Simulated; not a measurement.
# GaN: from a guess to a relaxed structure

The task: take a trial cell of GaN to zero force and stress.

Computed with an electronic-structure code (DFT PBE, scalar-relativistic, plane waves, PAW, unless a step's input says otherwise).

## (1) The system as given

It takes space group Fd-3m (No. 227, cubic). The conventional cell has a = 6.439 Å, b = 6.439 Å, c = 6.439 Å, α = 90.00°, β = 90.00°, γ = 90.00°. Ga (site symmetry -43m) is surrounded by 4 Ga at 2.79 Å and 4 N at 2.79 Å. N (site symmetry -43m) has 4 Ga at 2.79 Å and 4 N at 2.79 Å as nearest neighbours.

Coordinates:

```xyz
4
Lattice="0.0000 3.2196 3.2196 3.2196 0.0000 3.2196 3.2196 3.2196 0.0000" Properties=species:S:1:pos:R:3 pbc="T T T"
Ga    0.0000    0.0000    0.0000
Ga    1.6098    1.6098    1.6098
N     4.8294    4.8294    4.8294
N     3.2196    3.2196    3.2196
```

A structure generator made this guess: random cell by space group and Wyckoff sites (Fd-3m, No. 227). The dimensions are guesses.

## (2) The guess as it stands, on a coarse mesh

The input, input.yaml:

```yaml
crystal:
  lattice:
    - [0.0, 3.21957978, 3.21957978]
    - [3.21957978, 0.0, 3.21957978]
    - [3.21957978, 3.21957978, 0.0]
  atoms:
    - { symbol: Ga, position: [0.0, 0.0, 0.0] }
    - { symbol: Ga, position: [0.25, 0.25, 0.25] }
    - { symbol: "N", position: [0.75, 0.75, 0.75] }
    - { symbol: "N", position: [0.5, 0.5, 0.5] }
basis:
  ecutwfc: 420
kpoints:
  mp_grid: { grid: [6, 6, 6] }
hamiltonian:
  xc: pbe
scf:
  occupations: { method: gaussian, width: 0.1 }
  lower_state_search: "off"
output:
  forces: true
  stress: true
  eigenvalues: true
```

Launch:

```sh
$ dft run input.yaml --threads 1 --pin off --max-ram 2560MiB --backend cpu --events-out ev --progress --plain --runs-dir out
```

Log, shortened:

```text
[...]
SCF converged after 6 iterations
Free energy (F): -8325.350344 eV
[...]
E sigma→0 (E₀):  -8325.340877 eV
Entropy (-TS):   -0.018933 eV (-4.733 meV/atom)
Fermi energy:    5.634337 eV
[...]
--- Forces (eV/Å), atoms counted from 1 ---
  atom   1  Ga     0.00000000     0.00000000    -0.00000000
  atom   2  Ga     0.00000000     0.00000000     0.00000000
  atom   3  N      0.00000000    -0.00000000     0.00000000
  atom   4  N      0.00000000    -0.00000000     0.00000000
[...]
--- Stress (GPa, compression-positive) ---
      -15.194345      -0.000000      -0.000000
       -0.000000     -15.194345       0.000000
        0.000000       0.000000     -15.194345
  P = ⅓ Tr σ = -15.1943 GPa (-151.943 kbar)
--- Band table (eV; the first three rows and the last of 16) ---
  k-point 0: bands = ["-9.0394", "-9.0394", "-9.0394", "-9.0067", "-9.0067", "-8.8530", "-8.8530", "-8.8530", "-8.8305", "-8.8305", "-7.9697", "-5.6946", "-0.3684", "4.1242", "4.1242", "4.1242", "4.6711", "4.6711", "4.6711", "6.9252", "7.9257", "7.9257"]
[...]
```

Wall time 2 s (1 thread of Intel Xeon Platinum 8259CL at 2.50GHz (Skylake/Cascade Lake), shared host); peak memory 0.35 GiB.

Read-out: pressure -15.2 GPa, largest force 0.00 eV/Å, gap on this mesh none (metal). A guess like this is first relaxed loosely on the coarse mesh.

## (3) Spin check on a coarse mesh

input.yaml: that of step 2 with these lines changed.

```diff
@@ -8,4 +8,4 @@
     - { symbol: Ga, position: [0.25, 0.25, 0.25] }
-    - { symbol: "N", position: [0.75, 0.75, 0.75] }
-    - { symbol: "N", position: [0.5, 0.5, 0.5] }
+    - { symbol: "N", position: [0.75, 0.75, 0.75], spin: 1.0 }
+    - { symbol: "N", position: [0.5, 0.5, 0.5], spin: 1.0 }
 basis:
@@ -23 +23,4 @@
   eigenvalues: true
+  populations: true
+magnetization:
+  spin_polarized: true
```

Launch:

```sh
$ dft run input.yaml --threads 1 --pin off --max-ram 2560MiB --backend cpu --events-out ev --progress --plain --runs-dir out
```

Log, shortened:

```text
[...]
SCF converged after 20 iterations
Magnetization: 3.4914 μB (19.7457 up, 16.2543 down)
Absolute magnetization: 3.5906 μB (∫|ρ↑−ρ↓|, with the PAW one-centre terms)
Spin contamination: 0.1095 ħ² per cell (⟨S²⟩ above its minimum at these occupations)
Per-site moments (μB) at R_I (Å): [(0.03488795351107177, 1.1501481250836696), (0.03488795351107181, 1.1501481250836696), (1.6473389262722449, 1.1501481250836696), (1.6473389262722449, 1.1501481250836696)]
Free energy (F): -8325.474958 eV
[...]
E sigma→0 (E₀):  -8325.466490 eV
Entropy (-TS):   -0.016936 eV (-4.234 meV/atom)
Fermi energy:    5.611968 eV
[...]
--- Forces (eV/Å), atoms counted from 1 ---
  atom   1  Ga     0.00000000    -0.00000000     0.00000000
  atom   2  Ga     0.00000000     0.00000000     0.00000000
  atom   3  N     -0.00000000     0.00000000     0.00000000
  atom   4  N     -0.00000000     0.00000000     0.00000000
[...]
--- Stress (GPa, compression-positive) ---
       -8.451884      -0.000000      -0.000000
       -0.000000      -8.451884       0.000000
       -0.000000      -0.000000      -8.451884
  P = ⅓ Tr σ = -8.4519 GPa (-84.519 kbar)
--- Band table (eV; the first three rows and the last of 32) ---
  k-point 0 ↑: bands = ["-8.9754", "-8.9754", "-8.9754", "-8.9411", "-8.9411", "-8.7890", "-8.7890", "-8.7890", "-8.7648", "-8.7648", "-8.7319", "-6.6580", "-0.4833", "3.3304", "3.3304", "3.3304", "3.9571", "3.9571", "3.9571", "6.9356", "7.9615", "7.9615", "7.9615"]
[...]
--- Löwdin populations: 4 sites ---
  site symbol       q [e]    m [muB]
     0     Ga     12.6958    -0.0308
     1     Ga     12.6958    -0.0308
     2      N      5.2681     1.7774
     3      N      5.2681     1.7774
  spilling = 0.002006 (of n_electrons = 36.000000)
```

It took 8 s on 1 thread of Intel Xeon Platinum 8259CL at 2.50GHz (Skylake/Cascade Lake), shared host; peak memory 0.37 GiB.

By site:

```csv
atom,moment in the atom's sphere (μB),Löwdin electrons
Ga1,0.03,12.70
Ga2,0.03,12.70
N3,1.65,5.27
N4,1.65,5.27
```

The same cell is solved with trial moments on N. The largest site moment that stays is 1.65 μB and the cell's total 3.49 μB. 

## (4) Coarse relaxation

input.yaml: that of step 3 with these lines changed.

```diff
@@ -26 +26,6 @@
   spin_polarized: true
+relax:
+  adjacent_minimum: "off"
+  f_tol: 0.04
+  max_steps: 70
+  cell: { stress_tol: 0.4 }
```

Launch:

```sh
$ dft run input.yaml --threads 1 --pin off --max-ram 2560MiB --backend cpu --events-out ev --progress --plain --runs-dir out
```

Log:

```text
Warning: RAYON_NUM_THREADS=1 ignored (pool sized by the plan → 1); use --threads N
Engine: dft, x86_64-unknown-linux-gnu
Pseudopotentials: kind: paw
Pseudopotential: Ga, paw, valence charge 13, recommended cutoff 420 eV (normal), Ga.paw
Pseudopotential: N, paw, valence charge 5, recommended cutoff 420 eV (normal), N.paw
Functional definition: PBE
  parameter kappa = 0.804
  parameter beta = 0.06672455060314922
  exchange = pbe_x(kappa = kappa, mu = beta*pi^2/3)
  correlation = pbe_c(beta = beta)
Crystal: 4 atoms, lattice volume = 66.746 Å³
Basis set: ecut = 420 eV, 1291 PW (Γ), exchange–correlation on 64×64×64 points (8 copies of the dense FFT grid, shifted against one another)
Bands: 23, of which v1, the nominal top of the filled ones, is band 18 counted from 1 (17 counted from 0)
Symmetry: 48 space group operations
Space group: Fd-3m (ITA 227), of the structure as read, at distance tolerance 4.1e-5 Å
Magnetic group: BNS 227.128 (UNI 1630), of the structure as read, at distance tolerance 4.1e-5 Å
k-points: 16 of 216
Non-local potential: Ga, projectors of the file, l = 0: 2, l = 1: 2, l = 2: 3, l = 3: 1
Non-local potential: N, projectors of the file, l = 0: 2, l = 1: 2, l = 2: 1
PAW form: soft (Blöchl's): semilocal exchange-correlation on the pseudo side does not see the compensation charge
PAW one-centre angular grid: Ga, 590 points (default); XC on 64 Gauss nodes
PAW one-centre angular grid: N, 110 points (default); XC on 64 Gauss nodes
Initial density: superposition of atomic densities (chi_scale 0.1, normalization cell, long waves kept (reshape's long-wave potential 0.04 eV rms))
Starting moments: Σ|m| = 2 μB on 2 of 4 sites
Initial wavefunctions: pseudopotential atomic-orbital guess
Functional: x = pbe(κ = 0.804, μ = 0.2195149727645171), c = pbe(β = 0.06672455060314922)
SCF iter   1: F=—  HF=-8326.083506 eV  |F-HF|=—  |Δ(HF+E_count)|=         —  Δρ=3.19e-2 (↑3.16e-2 ↓3.19e-2)  dr2=3.46e0  dr2_m=2.30e-3  M=1.884 μB ∫|m|=1.966 μB  β_m=0.30  ethr=3.10e-3  ⟨swp⟩=5.2  Hψ=2767  notcnv=0
preconditioner: auto → Kerker (q_TF=auto, 2.462 Å⁻¹)  [metal: Δε(μ)=0.025 eV  Ē_g=13.612 eV  σ=0.100 eV  W_gap=0.14  n_scr=14 (ndim 8)  ℏωp=27.3 eV  f_vac=0.000  D(μ)=4.44/eV (n_scr^D=58)]
spin=Collinear: Kerker preconditioning applied to the charge; magnetization (m = ρ↑ − ρ↓) channel mixes plain (no charge-response kernel on spin).
SCF iter   2: F=—  HF=-8325.519995 eV  |F-HF|=—  |Δ(HF+E_count)|=   5.64e-1  Δρ=1.72e-2 (↑9.98e-3 ↓1.72e-2)  dr2=4.91e-1  dr2_m=1.83e-2  M=2.041 μB ∫|m|=2.128 μB  β_m=1.00  ethr=3.10e-3  ⟨swp⟩=2.4  Hψ=1275  notcnv=0  defer=12
SCF iter   3: F=—  HF=-8325.433541 eV  |F-HF|=—  |Δ(HF+E_count)|=   8.65e-2  Δρ=7.81e-3 (↑7.81e-3 ↓6.85e-3)  dr2=3.82e-2  dr2_m=1.69e-2  M=2.186 μB ∫|m|=2.304 μB  β_m=1.00  ethr=1.36e-3  ⟨swp⟩=2.0  Hψ=965  notcnv=0  defer=11
SCF iter   4: F=—  HF=-8325.423372 eV  |F-HF|=—  |Δ(HF+E_count)|=   1.02e-2  Δρ=4.60e-3 (↑4.60e-3 ↓3.36e-3)  dr2=4.44e-3  dr2_m=7.43e-3  M=2.309 μB ∫|m|=2.439 μB  β_m=1.00  ethr=1.06e-4  ⟨swp⟩=2.0  Hψ=1607  notcnv=0  defer=12
SCF iter   5: F=—  HF=-8325.432467 eV  |F-HF|=—  |Δ(HF+E_count)|=   9.10e-3  Δρ=3.22e-3 (↑3.22e-3 ↓2.23e-3)  dr2=1.65e-3  dr2_m=3.95e-3  M=2.400 μB ∫|m|=2.539 μB  β_m=1.00  ethr=1.23e-5  ⟨swp⟩=2.0  Hψ=1292  notcnv=0  defer=12
SCF iter   6: F=—  HF=-8325.442424 eV  |F-HF|=—  |Δ(HF+E_count)|=   9.96e-3  Δρ=2.14e-3 (↑1.29e-3 ↓2.14e-3)  dr2=1.85e-3  dr2_m=1.68e-3  M=2.463 μB ∫|m|=2.611 μB  β_m=1.00  ethr=4.57e-6  ⟨swp⟩=2.2  Hψ=1311  notcnv=0  defer=12
SCF iter   7: F=—  HF=-8325.448060 eV  |F-HF|=—  |Δ(HF+E_count)|=   5.64e-3  Δρ=1.99e-3 (↑1.99e-3 ↓1.36e-3)  dr2=3.30e-4  dr2_m=1.69e-3  M=2.530 μB ∫|m|=2.678 μB  β_m=0.30  ethr=4.57e-6  ⟨swp⟩=2.0  Hψ=1234  notcnv=0  defer=12
Mixer restart at iter 7: flushing history
spin-set hold released at iteration 7 (site moments contracting): the magnetisation degrees of freedom join the quasi-Newton model from the next iteration; the mixer history was flushed
SCF iter   8: F=—  HF=-8325.453057 eV  |F-HF|=—  |Δ(HF+E_count)|=   5.00e-3  Δρ=1.98e-3 (↑1.98e-3 ↓1.52e-3)  dr2=2.14e-4  dr2_m=1.85e-3  M=2.554 μB ∫|m|=2.703 μB  β_m=0.53  ethr=9.17e-7  ⟨swp⟩=2.3  Hψ=991  notcnv=0  defer=12
SCF iter   9: F=—  HF=-8325.461103 eV  |F-HF|=—  |Δ(HF+E_count)|=   8.05e-3  Δρ=2.03e-3 (↑2.03e-3 ↓1.57e-3)  dr2=1.80e-4  dr2_m=1.97e-3  M=2.665 μB ∫|m|=2.816 μB  β_m=0.82  ethr=5.94e-7  ⟨swp⟩=2.2  Hψ=1326  notcnv=0  defer=12
SCF iter  10: F=—  HF=-8325.464480 eV  |F-HF|=—  |Δ(HF+E_count)|=   3.38e-3  Δρ=1.39e-3 (↑1.24e-3 ↓1.39e-3)  dr2=1.38e-4  dr2_m=1.04e-3  M=2.789 μB ∫|m|=2.939 μB  β_m=0.32  ethr=5.01e-7  ⟨swp⟩=2.2  Hψ=1330  notcnv=0  defer=12
SCF iter  11: F=—  HF=-8325.466956 eV  |F-HF|=—  |Δ(HF+E_count)|=   2.48e-3  Δρ=1.34e-3 (↑1.34e-3 ↓1.11e-3)  dr2=5.42e-5  dr2_m=9.10e-4  M=2.932 μB ∫|m|=3.076 μB  β_m=0.39  ethr=3.83e-7  ⟨swp⟩=2.1  Hψ=1348  notcnv=0  defer=12
SCF iter  12: F=—  HF=-8325.471606 eV  |F-HF|=—  |Δ(HF+E_count)|=   4.65e-3  Δρ=1.61e-3 (↑1.61e-3 ↓1.02e-3)  dr2=4.87e-4  dr2_m=1.03e-3  M=3.215 μB ∫|m|=3.345 μB  β_m=0.98  ethr=1.51e-7  ⟨swp⟩=2.9  Hψ=1483  notcnv=0  defer=12
SCF iter  13: F=—  HF=-8325.473721 eV  |F-HF|=—  |Δ(HF+E_count)|=   2.11e-3  Δρ=1.24e-3 (↑1.24e-3 ↓7.02e-4)  dr2=3.79e-4  dr2_m=5.46e-4  M=3.346 μB ∫|m|=3.473 μB  β_m=0.99  ethr=1.51e-7  ⟨swp⟩=3.2  Hψ=1467  notcnv=0  defer=12
SCF iter  14: F=—  HF=-8325.474903 eV  |F-HF|=—  |Δ(HF+E_count)|=   1.18e-3  Δρ=2.17e-4 (↑2.17e-4 ↓2.00e-4)  dr2=2.79e-5  dr2_m=1.90e-5  M=3.473 μB ∫|m|=3.601 μB  β_m=0.99  ethr=1.51e-7  ⟨swp⟩=2.7  Hψ=1418  notcnv=0  defer=14
SCF iter  15: F=—  HF=-8325.474936 eV  |F-HF|=—  |Δ(HF+E_count)|=   3.28e-5  Δρ=1.95e-4 (↑1.95e-4 ↓1.51e-4)  dr2=2.84e-5  dr2_m=1.59e-5  M=3.506 μB ∫|m|=3.634 μB  β_m=1.00  ethr=7.76e-8  ⟨swp⟩=2.1  Hψ=1347  notcnv=0  defer=14
SCF iter  16: F=—  HF=-8325.474958 eV  |F-HF|=—  |Δ(HF+E_count)|=   2.19e-5  Δρ=4.36e-5 (↑4.36e-5 ↓2.71e-5)  dr2=3.34e-6  dr2_m=3.54e-7  M=3.489 μB ∫|m|=3.616 μB  β_m=0.96  ethr=7.76e-8  ⟨swp⟩=2.0  Hψ=980  notcnv=0  defer=14
SCF iter  17: F=—  HF=-8325.474956 eV  |F-HF|=—  |Δ(HF+E_count)|=   1.83e-6  Δρ=6.61e-5 (↑6.61e-5 ↓4.09e-5)  dr2=1.54e-6  dr2_m=1.66e-6  M=3.497 μB ∫|m|=3.624 μB  β_m=0.95  ethr=9.27e-9  ⟨swp⟩=2.0  Hψ=979  notcnv=0  defer=14
iter 18 did not close the SCF: its close was put off for a magnetic moment that had not settled (scf_convergence_deferred on its scf_iter line)
SCF iter  18: F=-8325.474958 eV  HF=-8325.474958 eV  |F-HF|=2.48e-8  |Δ(HF+E_count)|=   2.53e-6  Δρ=1.61e-5 (↑1.61e-5 ↓9.84e-6)  dr2=9.51e-8  dr2_m=9.69e-8  M=3.490 μB ∫|m|=3.617 μB  β_m=0.98  ethr=2.78e-10  ⟨swp⟩=4.7  Hψ=2942  notcnv=0
iter 19 did not close the SCF: its close was put off for a magnetic moment that had not settled (scf_convergence_deferred on its scf_iter line)
SCF iter  19: F=-8325.474958 eV  HF=-8325.474958 eV  |F-HF|=3.20e-9  |Δ(HF+E_count)|=   6.71e-8  Δρ=1.11e-5 (↑1.11e-5 ↓6.90e-6)  dr2=3.47e-8  dr2_m=4.77e-8  M=3.490 μB ∫|m|=3.617 μB  β_m=0.99  ethr=2.64e-10  ⟨swp⟩=2.0  Hψ=2250  notcnv=0
SCF iter  20: F=-8325.474958 eV  HF=-8325.474958 eV  |F-HF|=3.82e-11  |Δ(HF+E_count)|=   8.09e-8  Δρ=5.03e-7 (↑5.03e-7 ↓3.29e-7)  dr2=3.84e-11  dr2_m=1.03e-10  M=3.491 μB ∫|m|=3.618 μB  ethr=9.64e-11  ⟨swp⟩=2.1  Hψ=2253  notcnv=0
SCF 1 converged in 20 iterations: F = -8325.474958 eV  dr2 = 3.84e-11
relax step   1: F+E_penalty+E_count = -8325.47495848 eV  Δ(F+E_penalty+E_count) = +0.000e0 eV  max|allowed force component| = 8.558e-17 eV/Å  Δτ_max = 0.0000 Å  P = -8.452 GPa  Ω = 66.746 Å³  (20 SCF iters, dr2 threshold 1.00e-7 eV, accepted)
[... from here on, the SCF cycles and remarks between the steps are left out ...]
relax step   2: F+E_penalty+E_count = -8326.18144282 eV  Δ(F+E_penalty+E_count) = -7.065e-1 eV  max|allowed force component| = 1.480e-16 eV/Å  Δτ_max = 0.0000 Å  P = -11.928 GPa  Ω = 57.453 Å³  energy of the carried Pulay correction = +1.978e-2 eV  (38 SCF iters, dr2 threshold 4.00e-7 eV, accepted)
relax step   3: F+E_penalty+E_count = -8326.61589155 eV  Δ(F+E_penalty+E_count) = -4.344e-1 eV  max|allowed force component| = 1.954e-16 eV/Å  Δτ_max = 0.0000 Å  P = -2.263 GPa  Ω = 49.065 Å³  energy of the carried Pulay correction = +4.037e-2 eV  (9 SCF iters, dr2 threshold 4.00e-7 eV, accepted)
relax step   4: F+E_penalty+E_count = -8326.62710356 eV  Δ(F+E_penalty+E_count) = -1.121e-2 eV  max|allowed force component| = 1.214e-16 eV/Å  Δτ_max = 0.0000 Å  P = +0.999 GPa  Ω = 47.446 Å³  energy of the carried Pulay correction = +4.470e-2 eV  (9 SCF iters, dr2 threshold 4.00e-7 eV, accepted)
relax step   5: F+E_penalty+E_count = -8326.62729748 eV  Δ(F+E_penalty+E_count) = -1.939e-4 eV  max|allowed force component| = 9.714e-17 eV/Å  Δτ_max = 0.0000 Å  P = +0.008 GPa  Ω = 47.907 Å³  energy of the carried Pulay correction = +4.345e-2 eV  (9 SCF iters, dr2 threshold 4.00e-7 eV, accepted)
relax step   6: F+E_penalty+E_count = -8326.61508553 eV  Δ(F+E_penalty+E_count) = +1.221e-2 eV  max|allowed force component| = 1.099e-16 eV/Å  Δτ_max = 0.0000 Å  P = -0.431 GPa  Ω = 47.907 Å³  stress off target by 4.31e-1 GPa  SCF on the basis re-selected at this cell (its energy is not comparable with the rows above)  (9 SCF iters)
relax step   7: F+E_penalty+E_count = -8326.61584208 eV  Δ(F+E_penalty+E_count) = -7.566e-4 eV  max|allowed force component| = 1.411e-16 eV/Å  Δτ_max = 0.0000 Å  P = +0.006 GPa  Ω = 47.705 Å³  energy of the carried Pulay correction = +4.877e-4 eV  (8 SCF iters, dr2 threshold 4.00e-7 eV, accepted)
relax step   8: F+E_penalty+E_count = -8326.61521044 eV  Δ(F+E_penalty+E_count) = +6.316e-4 eV  max|allowed force component| = 1.376e-16 eV/Å  Δτ_max = 0.0000 Å  P = -0.000 GPa  Ω = 47.705 Å³  stress off target by 3.31e-4 GPa  SCF on the basis re-selected at this cell (its energy is not comparable with the rows above)  (7 SCF iters)
basis re-selected at this cell: Δ(F+E_penalty+E_count) = +6.316e-4 eV, ΔP = -0.007 GPa vs the last step (what re-selecting the basis moved, of the pressure what is left beyond the Pulay correction that the steps carried, after the strain that the cell walked since its last selection, with what the two solves' SCF thresholds leave and, on support functions, any second-order correction that the steps lacked; it is no measure of the basis error at this ecutwfc). This SCF's stress stands 3.31e-4 GPa from its target on what of the cell is left free (relax.cell.stress_tol is 4.00e-1 GPa) and its largest allowed force component is 1.38e-16 eV/Å (relax.f_tol is 4.00e-2 eV/Å): within both
SCF converged after 7 iterations
Magnetization: 0.2664 μB (18.1332 up, 17.8668 down)
Absolute magnetization: 0.2888 μB (∫|ρ↑−ρ↓|, with the PAW one-centre terms)
Spin contamination: 0.0062 ħ² per cell (⟨S²⟩ above its minimum at these occupations)
Per-site moments (μB) at R_I (Å): [(-0.0017644575550155384, 1.0283280715546719), (-0.0017644575550157268, 1.0283280715546719), (0.12966132201299943, 1.0283280715546714), (0.12966132201299904, 1.0283280715546714)]
Free energy (F): -8326.615210 eV
Harris-Foulkes:  -8326.615210 eV  (|F-HF|=1.09e-11)
Internal energy: -8326.601251 eV  (E = F + TS)
E sigma→0 (E₀):  -8326.608231 eV
Entropy (-TS):   -0.013959 eV (-3.490 meV/atom)
Fermi energy:    10.084581 eV
--- Per-component energies (eV) ---
  E_band       = -31.168904
  E_kinetic    = 472.641261
  E_local      = -3733.072148  (includes V_loc(G=0)·N_el)
  E_nonlocal   = 941.682072
  E_hartree    = 1700.621306
  E_xc         = -254.573382
  E_vxc        = -263.342102  (∫ρ·V_xc dr)
  E_paw        = -4224.989553  (= ΣΔE_a)
  E_vpaw       = -850.320589  (= ΣTr[D̂ρ^β])
  E_aug_tail   = 0.000091  (compensation charges beyond the density's cutoff)
  E_ewald      = -3228.910898
  E_smearing   = -0.013959  (= −TS)
  E_closure    = -0.000000  (closes the sum)
  Σ components = -8326.615210   (vs F -8326.615210, Δ=0.00e0)
--- Forces (eV/Å), atoms counted from 1 ---
  atom   1  Ga     0.00000000     0.00000000    -0.00000000
  atom   2  Ga    -0.00000000    -0.00000000     0.00000000
  atom   3  N     -0.00000000     0.00000000     0.00000000
  atom   4  N      0.00000000     0.00000000    -0.00000000
  max |Σ_I F_I| component: 7.86e-17 eV/Å
--- Stress (GPa, compression-positive) ---
       -0.000331       0.000000      -0.000000
        0.000000      -0.000331      -0.000000
       -0.000000      -0.000000      -0.000331
  P = ⅓ Tr σ = -0.0003 GPa (-0.003 kbar)
--- Band table (eV; the first three rows and the last of 32) ---
  k-point 0 ↑: bands = ["-5.8290", "-5.0931", "-5.0931", "-5.0931", "-5.0299", "-5.0299", "-4.7015", "-4.7015", "-4.7015", "-4.6090", "-4.6090", "-1.2300", "4.1934", "7.5372", "7.5372", "7.5372", "8.3142", "8.3142", "8.3142", "12.5756", "12.5756", "12.5756", "14.4918"]
  k-point 1 ↑: bands = ["-5.5997", "-5.1149", "-5.1149", "-5.0792", "-4.9965", "-4.9965", "-4.7176", "-4.7113", "-4.7113", "-4.6028", "-4.6028", "-1.4263", "3.6296", "7.0769", "7.1563", "7.1563", "8.6264", "8.6264", "9.1910", "11.5906", "12.4538", "12.4538", "16.5059"]
  k-point 2 ↑: bands = ["-5.2728", "-5.1239", "-5.1239", "-4.9752", "-4.9752", "-4.8112", "-4.7113", "-4.7113", "-4.6987", "-4.5990", "-4.5990", "-1.9606", "2.4139", "6.8064", "6.8064", "7.5765", "8.6179", "8.6179", "9.2175", "11.5291", "12.6800", "12.6800", "16.8119"]
  k-point 15 ↓: bands = ["-5.2574", "-5.2574", "-5.0090", "-5.0090", "-4.8442", "-4.8442", "-4.7739", "-4.7739", "-4.5725", "-4.5725", "-2.9147", "-2.9147", "2.8417", "2.8417", "6.6253", "6.6253", "9.6338", "9.6338", "11.3609", "11.3609", "13.7449", "13.7449", "19.0384"]
--- Relaxed structure (6 steps of the walk, 6 accepted, 2 SCFs on fresh bases) ---
  F+E_penalty+E_count = -8326.61521044 eV   max|allowed force component| = 1.376e-16 eV/Å   (the final SCF, on the basis selected at the relaxed cell)
  cell:  # Å, volume = 47.7047 Å³
    - [-4.458469018976923e-34, 2.87857206752649, 2.8785720675264903]
    - [2.87857206752649, -1.5668250510960653e-33, 2.8785720675264903]
    - [2.87857206752649, 2.87857206752649, -1.4267041692107653e-33]
  atoms:
    - { symbol: Ga, position: [3.3265136390302134e-33, -2.9937688074778795e-33, -6.122131029965691e-34] }
    - { symbol: Ga, position: [0.24999999999999997, 0.24999999999999997, 0.24999999999999997] }
    - { symbol: N, position: [0.75, 0.75, 0.75] }
    - { symbol: N, position: [0.49999999999999994, 0.49999999999999994, 0.49999999999999994] }
--- Löwdin populations: 4 sites ---
  site symbol       q [e]    m [muB]
     0     Ga     12.6175    -0.0096
     1     Ga     12.6175    -0.0096
     2      N      5.3337     0.1427
     3      N      5.3337     0.1427
  spilling = 0.002709 (of n_electrons = 36.000000)
```

It took 38 s on 1 thread of Intel Xeon Platinum 8259CL at 2.50GHz (Skylake/Cascade Lake), shared host; peak memory 0.39 GiB.

Step by step:

```
step  E - E(step 1) (eV/cell)  largest force component (eV/Å)  pressure (GPa)  volume (Å³)
   1                   0.0000                          0.0000           -8.45        66.75
   2                  -0.7065                          0.0000          -11.93        57.45
   3                  -1.1409                          0.0000           -2.26        49.06
   4                  -1.1521                          0.0000            1.00        47.45
   5                  -1.1523                          0.0000            0.01        47.91
   6                  -1.1401                          0.0000           -0.43        47.91
   7                  -1.1409                          0.0000            0.01        47.70
   8                  -1.1403                          0.0000            0.00        47.70
```

Step 1 is the start. Steps 6, 8 each repeat the geometry before them on a plane-wave basis chosen anew, so the energy can jump there without any move.

Lengths and angles in the start's conventional setting:

|  | before | after | change |
| --- | --- | --- | --- |
| a (Å) | 6.439 | 5.757 | -10.6 % |
| b (Å) | 6.439 | 5.757 | -10.6 % |
| c (Å) | 6.439 | 5.757 | -10.6 % |
| volume (Å³/atom) | 16.69 | 11.93 | -28.5 % |
| shortest distance (Å) | 2.788 | 2.493 | -10.6 % |
| space group (0.01 Å) | Fd-3m | Fd-3m | same |

Forces and stress were held to the start's 48 operations: a distortion of lower symmetry was not tested.

Site by site:

| atom | moment in the atom's sphere (μB) | Löwdin electrons |
| --- | --- | --- |
| Ga1 | 0.00 | 12.62 |
| Ga2 | 0.00 | 12.62 |
| N3 | 0.13 | 5.33 |
| N4 | 0.13 | 5.33 |

[end of part 1 of 2]
